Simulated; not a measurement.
# CoGe3: magnetic order and moments

The task, for CoGe3: find which magnetic order is lowest.

Program: an electronic-structure code. Level of theory: DFT PBEsol, scalar-relativistic, plane waves, PAW for the base; runs at other levels say so in their headings and inputs. These are calculated values, not measurements.

2 further runs of the same task are left out: 2 set aside as unsound or not needed.

## Step 1: The system as given

It takes space group Fm-3m (No. 225, cubic). The conventional cell has a = 6.225 Å, b = 6.225 Å, c = 6.225 Å, α = 90.00°, β = 90.00°, γ = 90.00°. Around Ge (site symmetry -43m) lie 4 Ge at 2.70 Å and 4 Co at 2.70 Å. Around Ge (site symmetry m-3m) lie 8 Ge at 2.70 Å. Co (site symmetry m-3m) is surrounded by 8 Ge at 2.70 Å.

Coordinates:

```
CELL_PARAMETERS angstrom
0.00000 3.11260 3.11260
3.11260 0.00000 3.11260
3.11260 3.11260 0.00000
ATOMIC_POSITIONS crystal
Ge 0.25000 0.25000 0.25000
Ge 0.75000 0.75000 0.75000
Ge 0.50000 0.50000 0.50000
Co 0.00000 0.00000 0.00000
```

This cell was relaxed beforehand with the same method: volume 15.08 Å³/atom, gap on the mesh none (metal).

The structure is invented: a known structure type filled with these elements, not a reported compound.

## Step 2: Start: no spin polarisation

Contents of input.yaml:

```yaml
crystal:
  lattice:
    - [0.0, 3.11259859, 3.11259859]
    - [3.11259859, 0.0, 3.11259859]
    - [3.11259859, 3.11259859, 0.0]
  atoms:
    - { symbol: Ge, position: [0.25, 0.25, 0.25] }
    - { symbol: Ge, position: [0.75, 0.75, 0.75] }
    - { symbol: Ge, position: [0.5, 0.5, 0.5] }
    - { symbol: Co, position: [0.0, 0.0, 0.0] }
basis:
  ecutwfc: 420
kpoints:
  mp_grid: { grid: [12, 12, 12] }
hamiltonian:
  xc: pbesol
scf:
  occupations: { method: gaussian, width: 0.1 }
  lower_state_search: "off"
output:
  forces: true
  stress: true
  eigenvalues: true
  write_density: true
  write_potential: true
  elf: true
  volumetric_format: npy
```

On the command line:

```sh
> dft run input.yaml --threads 1 --pin off --max-ram 2560MiB --backend cpu --events-out ev --progress --plain --runs-dir out
```

The program printed (excerpt; [...] marks lines left out):

```text
Warning: RAYON_NUM_THREADS=1 ignored (pool sized by the plan → 1); use --threads N
[...]
Pseudopotentials: kind: paw
Pseudopotential: Ge, paw, valence charge 14, recommended cutoff 420 eV (normal), Ge.paw
Pseudopotential: Co, paw, valence charge 17, recommended cutoff 420 eV (normal), Co.paw
Functional definition: PBEsol
[...]
Crystal: 4 atoms, lattice volume = 60.311 Å³
Basis set: ecut = 420 eV, 1243 PW (Γ), exchange–correlation on 60×60×60 points (8 copies of the dense FFT grid, shifted against one another)
Bands: 36, of which v1, the nominal top of the filled ones, is band 30 counted from 1 (29 counted from 0)
Symmetry: 48 space group operations
Space group: Fm-3m (ITA 225), of the structure as read, at distance tolerance 3.9e-5 Å
k-points: 72 of 1728
[...]
SCF iter   1: F=—  HF=-17852.196168 eV  |F-HF|=—  |Δ(HF+E_count)|=         —  Δρ=1.86e-2  dr2=1.38e-1  ethr=1.77e-3  ⟨swp⟩=5.2  Hψ=8737  notcnv=0
[...]
SCF iter   8: F=-17852.186833 eV  HF=-17852.186833 eV  |F-HF|=3.42e-9  |Δ(HF+E_count)|=   3.12e-8  Δρ=2.11e-6  dr2=1.64e-9  ethr=1.69e-10  ⟨swp⟩=10.4  Hψ=16018  notcnv=0
[...]
SCF converged after 8 iterations
Free energy (F): -17852.186833 eV
[...]
E sigma→0 (E₀):  -17852.181575 eV
Entropy (-TS):   -0.010516 eV (-2.629 meV/atom)
Fermi energy:    14.079833 eV
[...]
--- Forces (eV/Å), atoms counted from 1 ---
  atom   1  Ge    -0.00000000     0.00000000     0.00000000
  atom   2  Ge     0.00000000     0.00000000     0.00000000
  atom   3  Ge     0.00000000     0.00000000    -0.00000000
  atom   4  Co    -0.00000000     0.00000000    -0.00000000
[...]
--- Stress (GPa, compression-positive) ---
        0.007926      -0.000000       0.000000
       -0.000000       0.007926       0.000000
        0.000000       0.000000       0.007926
  P = ⅓ Tr σ = 0.0079 GPa (0.079 kbar)
--- Band table (eV; the first three rows and the last of 72) ---
[...]
```

It took 16 s on 1 thread of Intel Xeon Platinum 8259CL at 2.50GHz (Skylake/Cascade Lake), shared host; peak memory 0.48 GiB.

Axes a, b and c in the maps are those of this run's conventional cell (a, b, c = 6.225, 6.225, 6.225 Å).

Density in a lattice plane of the grid's cell (edges 6.23 and 6.23 Å, at 0.000 of the third edge), which holds Ge and Co.

Ten even steps from ' ' (0.15 e/Å³) to '@' (57.06 e/Å³):
```
==::                  ..--..                  ::
                                                
                                                
                                                
                                                
                                                
                                                
                                                
--..                  ::==::                  ..
@@==                ..++@@++..                ==
--..                  ::==::                  ..
                                                
                                                
                                                
                                                
                                                
                                                
                                                
==::                  ..--..                  ::
@@++..                ==@@==                ..++
```
Columns run along the first of these edges and rows up along the second, over one cell in 24 and 20 even steps from the bottom left corner. Atoms in the plane (fractional): Ge at (0.00, 0.50), Ge at (0.50, 0.00), Co at (0.00, 0.00), Co at (0.50, 0.50).

ELF in the same plane.

Ten even steps from ' ' (0.05) to '@' (0.98):
```
%%##--......::::----::      ::----::::......--##
--::......::::::------::::::------::::::......--
........::::::::::--------------::::::::::......
......::::::....::::::------::::::....::::::....
::::::::::......::::::::::::::::::......::::::::
----::::::....::::::..........::::::....::::::--
--------::::::::::..............::::::::::------
::::------::::::......::----......::::::------::
    ::----::::......--##%%##--......::::----::  
..  ..------::......++@@@@@@++......::------..  
    ::----::::......--##%%##--......::::----::  
::::------::::::......----::......::::::------::
--------::::::::::..............::::::::::------
----::::::....::::::..........::::::....::::::--
::::::::::......::::::::::::::::::......::::::::
......::::::....::::::------::::::....::::::....
........::::::::::--------------::::::::::......
----......::::::------::::::------::::::......::
%%##--......::::----::      ::----::::......--##
@@@@++......::------..  ..  ..------::......++@@
```
Columns run along the first of these edges and rows up along the second, over one cell in 24 and 20 even steps from the bottom left corner. Atoms in the plane (fractional): Ge at (0.00, 0.50), Ge at (0.50, 0.00), Co at (0.00, 0.00), Co at (0.50, 0.50).

Both are smooth fields of the valence electrons: close to the nuclei they are not physical.

Maxima of ELF outside the ion cores: 0.48 on the Ge–Co line, 1.1 Å from Ge.

Result: -4463.0454 eV/atom at zero smearing, pressure 0.01 GPa and no gap on the mesh.

## Step 3: Magnetic start: large parallel starting moments

input.yaml, as its differences from that of step 2:

```diff
@@ -9,3 +9,3 @@
     - { symbol: Ge, position: [0.5, 0.5, 0.5] }
-    - { symbol: Co, position: [0.0, 0.0, 0.0] }
+    - { symbol: Co, position: [0.0, 0.0, 0.0], spin: 3.5 }
 basis:
@@ -23,5 +23,4 @@
   eigenvalues: true
-  write_density: true
-  write_potential: true
-  elf: true
-  volumetric_format: npy
+  populations: true
+magnetization:
+  spin_polarized: true
```

On the command line:

```sh
> dft run input.yaml --threads 1 --pin off --max-ram 2560MiB --backend cpu --events-out ev --progress --plain --runs-dir out
```

The program printed (excerpt; [...] marks lines left out):

```text
Warning: RAYON_NUM_THREADS=1 ignored (pool sized by the plan → 1); use --threads N
[...]
[... 4 set-up lines as earlier in the session ...]
[...]
Crystal: 4 atoms, lattice volume = 60.311 Å³
Basis set: ecut = 420 eV, 1243 PW (Γ), exchange–correlation on 60×60×60 points (8 copies of the dense FFT grid, shifted against one another)
Bands: 38, of which v1, the nominal top of the filled ones, is band 30 counted from 1 (29 counted from 0)
[... 2 set-up lines as earlier in the session ...]
Magnetic group: BNS 225.116 (UNI 1618), of the structure as read, at distance tolerance 3.9e-5 Å
k-points: 72 of 1728
[...]
Starting moments: Σ|m| = 3.5 μB on 1 of 4 sites
[...]
WARN: the starting moments were not kept: the SCF closed with an absolute magnetisation of 3.3e-6 μB, where they sum to 3.5 μB in size (1 site). That is at most 0.1 of that sum. Measured as dr2_m measures the in/out step, that magnetisation stands 1.1e-11 eV from none, at or under the [...]
Per-site moments (μB) at R_I (Å): [(8.118431129291871e-8, 1.1119306484234952), (8.118431144088828e-8, 1.1119306484234948), (2.9658119974192215e-8, 1.1119306484234948), (-1.7422378565979656e-6, 1.111930648423495)]
Free energy (F): -17852.186833 eV
[...]
E sigma→0 (E₀):  -17852.181575 eV
Entropy (-TS):   -0.010516 eV (-2.629 meV/atom)
Fermi energy:    14.079839 eV
[...]
--- Forces (eV/Å), atoms counted from 1 ---
  atom   1  Ge     0.00000000     0.00000000    -0.00000000
  atom   2  Ge     0.00000000     0.00000000    -0.00000000
  atom   3  Ge     0.00000000    -0.00000000    -0.00000000
  atom   4  Co    -0.00000000     0.00000000    -0.00000000
[...]
--- Stress (GPa, compression-positive) ---
        0.007861       0.000000       0.000000
        0.000000       0.007861       0.000000
        0.000000       0.000000       0.007861
  P = ⅓ Tr σ = 0.0079 GPa (0.079 kbar)
--- Band table (eV; the first three rows and the last of 144) ---
[...]
--- Löwdin populations: 4 sites ---
  site symbol       q [e]    m [muB]
     0     Ge     14.0903     0.0000
     1     Ge     14.0903     0.0000
     2     Ge     13.9804     0.0000
     3     Co     16.5519    -0.0000
  spilling = 0.004867 (of n_electrons = 59.000000)
```

It took 54 s on 1 thread of Intel Xeon Platinum 8259CL at 2.50GHz (Skylake/Cascade Lake), shared host; peak memory 0.56 GiB.

Result: -4463.0454 eV/atom at zero smearing, pressure 0.01 GPa and no gap on the mesh. The moments have vanished. The log warns that the starting moments were lost.

## Step 4: Start: antiferromagnetic, doubled cell, propagation vector (0, 0, 1/2)

Contents of input.yaml:

```yaml
crystal:
  lattice:
    - [0.0, 3.11259859, 3.11259859]
    - [3.11259859, 0.0, 3.11259859]
    - [6.22519718, 6.22519718, 0.0]
  atoms:
    - { symbol: Ge, position: [0.25, 0.25, 0.125] }
    - { symbol: Ge, position: [0.75, 0.75, 0.375] }
    - { symbol: Ge, position: [0.5, 0.5, 0.25] }
    - { symbol: Co, position: [0.0, 0.0, 0.0], spin: 2.0 }
    - { symbol: Ge, position: [0.25, 0.25, 0.625] }
    - { symbol: Ge, position: [0.75, 0.75, 0.875] }
    - { symbol: Ge, position: [0.5, 0.5, 0.75] }
    - { symbol: Co, position: [0.0, 0.0, 0.5], spin: -2.0 }
basis:
  ecutwfc: 420
kpoints:
  mp_grid: { grid: [12, 12, 6] }
hamiltonian:
  xc: pbesol
scf:
  occupations: { method: gaussian, width: 0.1 }
  lower_state_search: "off"
output:
  forces: true
  stress: true
  eigenvalues: true
  populations: true
magnetization:
  spin_polarized: true
```

On the command line:

```sh
> dft run input.yaml --threads 1 --pin off --max-ram 2560MiB --backend cpu --events-out ev --progress --plain --runs-dir out
```

The program printed (excerpt; [...] marks lines left out):

```text
Warning: RAYON_NUM_THREADS=1 ignored (pool sized by the plan → 1); use --threads N
[...]
[... 4 set-up lines as earlier in the session ...]
[...]
Crystal: 8 atoms, lattice volume = 120.623 Å³
Basis set: ecut = 420 eV, 2413 PW (Γ), exchange–correlation on 60×60×120 points (8 copies of the dense FFT grid, shifted against one another)
Bands: 74, of which v1, the nominal top of the filled ones, is band 59 counted from 1 (58 counted from 0)
Symmetry: 12 space group operations
Space group: R-3m (ITA 166), of the structure as read, at distance tolerance 4.9e-5 Å
Magnetic group: BNS 166.102 (UNI 1332), of the structure as read, at distance tolerance 4.9e-5 Å
k-points: 98 of 864
[...]
Starting moments: Σ|m| = 4 μB on 2 of 8 sites
Starting magnetic order: antiferromagnet; a translation exchanges its spin sublattices: spin-degenerate at every k-point
[...]
WARN: the starting moments were not kept: the SCF closed with an absolute magnetisation of 6.4e-6 μB, where they sum to 4 μB in size (2 sites). That is at most 0.1 of that sum. Measured as dr2_m measures the in/out step, that magnetisation stands 6.4e-12 eV from none, at or under the [...]
Fermi energy:    14.079846 eV
[...]
--- Forces (eV/Å), atoms counted from 1 ---
  atom   1  Ge    -0.00000027    -0.00000027     0.00000027
  atom   2  Ge     0.00000027     0.00000027    -0.00000027
  atom   3  Ge     0.00000000     0.00000000    -0.00000000
  atom   4  Co    -0.00000000    -0.00000000    -0.00000000
  atom   5  Ge    -0.00000027    -0.00000027     0.00000027
  atom   6  Ge     0.00000027     0.00000027    -0.00000027
  atom   7  Ge    -0.00000000    -0.00000000     0.00000000
  atom   8  Co     0.00000000    -0.00000000     0.00000000
[...]
--- Stress (GPa, compression-positive) ---
        0.007783      -0.000001       0.000001
       -0.000001       0.007783       0.000001
        0.000001       0.000001       0.007783
  P = ⅓ Tr σ = 0.0078 GPa (0.078 kbar)
--- Band table (eV; the first three rows and the last of 196) ---
[...]
--- Löwdin populations: 8 sites ---
  site symbol       q [e]    m [muB]
     0     Ge     14.0903     0.0000
     1     Ge     14.0903    -0.0000
     2     Ge     13.9804    -0.0000
     3     Co     16.5518    -0.0000
     4     Ge     14.0903    -0.0000
     5     Ge     14.0903     0.0000
     6     Ge     13.9804    -0.0000
     7     Co     16.5518     0.0000
  spilling = 0.004867 (of n_electrons = 118.000000)
```

Wall time 2.8 min (1 thread of Intel Xeon Platinum 8259CL at 2.50GHz (Skylake/Cascade Lake), shared host); peak memory 1.2 GiB.

Result: -4463.0454 eV/atom at zero smearing, pressure 0.01 GPa and no gap on the mesh. The moments have vanished. The log warns that the starting moments were lost.

## Step 5: The magnetic starts in order of energy

All runs keep the base geometry. A propagation vector, in units of the reciprocal vectors, doubles the cell. Energies are extrapolated to zero smearing. Site moments are spin moments in atom-centred spheres that scale with the neighbour distance.

| start | ends | energy above the lowest (meV/atom) | site moments (μB) | gap on the mesh (eV) | pressure (GPa) | CPU time |
| --- | --- | --- | --- | --- | --- | --- |
| no spin | non-magnetic (imposed) | 0.00 | none | metal | 0.0 | 16 s |
| large parallel starting moments | non-magnetic | 0.00 | none over 0.05 | metal | 0.0 | 54 s |
| antiferromagnetic, doubled cell, propagation vector (0, 0, 1/2) | non-magnetic | 0.00 | none over 0.05 | metal | 0.0 | 2.8 min |

## Step 6: Magnetic start with r2SCAN: no spin polarisation

Contents of input.yaml:

```yaml
crystal:
  lattice:
    - [0.0, 3.11259859, 3.11259859]
    - [3.11259859, 0.0, 3.11259859]
    - [3.11259859, 3.11259859, 0.0]
  atoms:
    - { symbol: Ge, position: [0.25, 0.25, 0.25] }
    - { symbol: Ge, position: [0.75, 0.75, 0.75] }
    - { symbol: Ge, position: [0.5, 0.5, 0.5] }
    - { symbol: Co, position: [0.0, 0.0, 0.0] }
basis:
  ecutwfc: 500
kpoints:
  mp_grid: { grid: [12, 12, 12] }
hamiltonian:
  xc: r2scan
scf:
  occupations: { method: gaussian, width: 0.1 }
  lower_state_search: "off"
output:
  forces: true
  stress: true
  eigenvalues: true
```

On the command line:

```sh
> dft run input.yaml --threads 1 --pin off --max-ram 2560MiB --backend cpu --events-out ev --progress --plain --runs-dir out
```

The program printed (excerpt; [...] marks lines left out):

```text
Warning: RAYON_NUM_THREADS=1 ignored (pool sized by the plan → 1); use --threads N
[...]
[... 1 set-up line as earlier in the session ...]
Pseudopotential: Ge, paw, valence charge 14, recommended cutoff 500 eV (meta_gga), Ge.paw
Pseudopotential: Co, paw, valence charge 17, recommended cutoff 500 eV (meta_gga), Co.paw
Functional definition: r2SCAN
[...]
Crystal: 4 atoms, lattice volume = 60.311 Å³
Basis set: ecut = 500 eV, 1471 PW (Γ), exchange–correlation on 144×144×144 points (64 copies of the dense FFT grid, shifted against one another)
Bands: 36, of which v1, the nominal top of the filled ones, is band 30 counted from 1 (29 counted from 0)
[... 2 set-up lines as earlier in the session ...]
k-points: 72 of 1728
[...]
SCF iter   1: F=-18037.386448 eV  HF=-18037.602865 eV  |F-HF|=2.16e-1  |Δ(HF+E_count)|=         —  Δρ=2.75e-2  dr2=3.54e-1  dr2_τ=3.99e-2  ethr=1.77e-3  ⟨swp⟩=5.3  Hψ=9271  notcnv=0
[...]
SCF iter  10: F=-18037.660173 eV  HF=-18037.660173 eV  |F-HF|=1.19e-9  |Δ(HF+E_count)|=   9.99e-8  Δρ=1.36e-5  dr2=9.99e-8  dr2_τ=1.50e-8  ethr=1.69e-10  ⟨swp⟩=6.8  Hψ=13015  notcnv=0
[...]
SCF converged after 10 iterations
Free energy (F): -18037.660173 eV
[...]
E sigma→0 (E₀):  -18037.654838 eV
Entropy (-TS):   -0.010668 eV (-2.667 meV/atom)
Fermi energy:    14.145886 eV
[...]
--- Forces (eV/Å), atoms counted from 1 ---
  atom   1  Ge    -0.00000000    -0.00000000     0.00000000
  atom   2  Ge    -0.00000000     0.00000000     0.00000000
  atom   3  Ge     0.00000000    -0.00000000     0.00000000
  atom   4  Co    -0.00000000     0.00000000     0.00000000
[...]
--- Stress (GPa, compression-positive) ---
        1.485845       0.000000       0.000000
       -0.000000       1.485845       0.000000
        0.000000      -0.000000       1.485845
  P = ⅓ Tr σ = 1.4858 GPa (14.858 kbar)
--- Band table (eV; the first three rows and the last of 72) ---
[...]
```

Run time: 25 s. Hardware: 1 thread of Intel Xeon Platinum 8259CL at 2.50GHz (Skylake/Cascade Lake), shared host; peak memory 0.72 GiB.

Result: -4509.4137 eV/atom at zero smearing, pressure 1.49 GPa and no gap on the mesh.

(Part 1 of 2 ends here.)
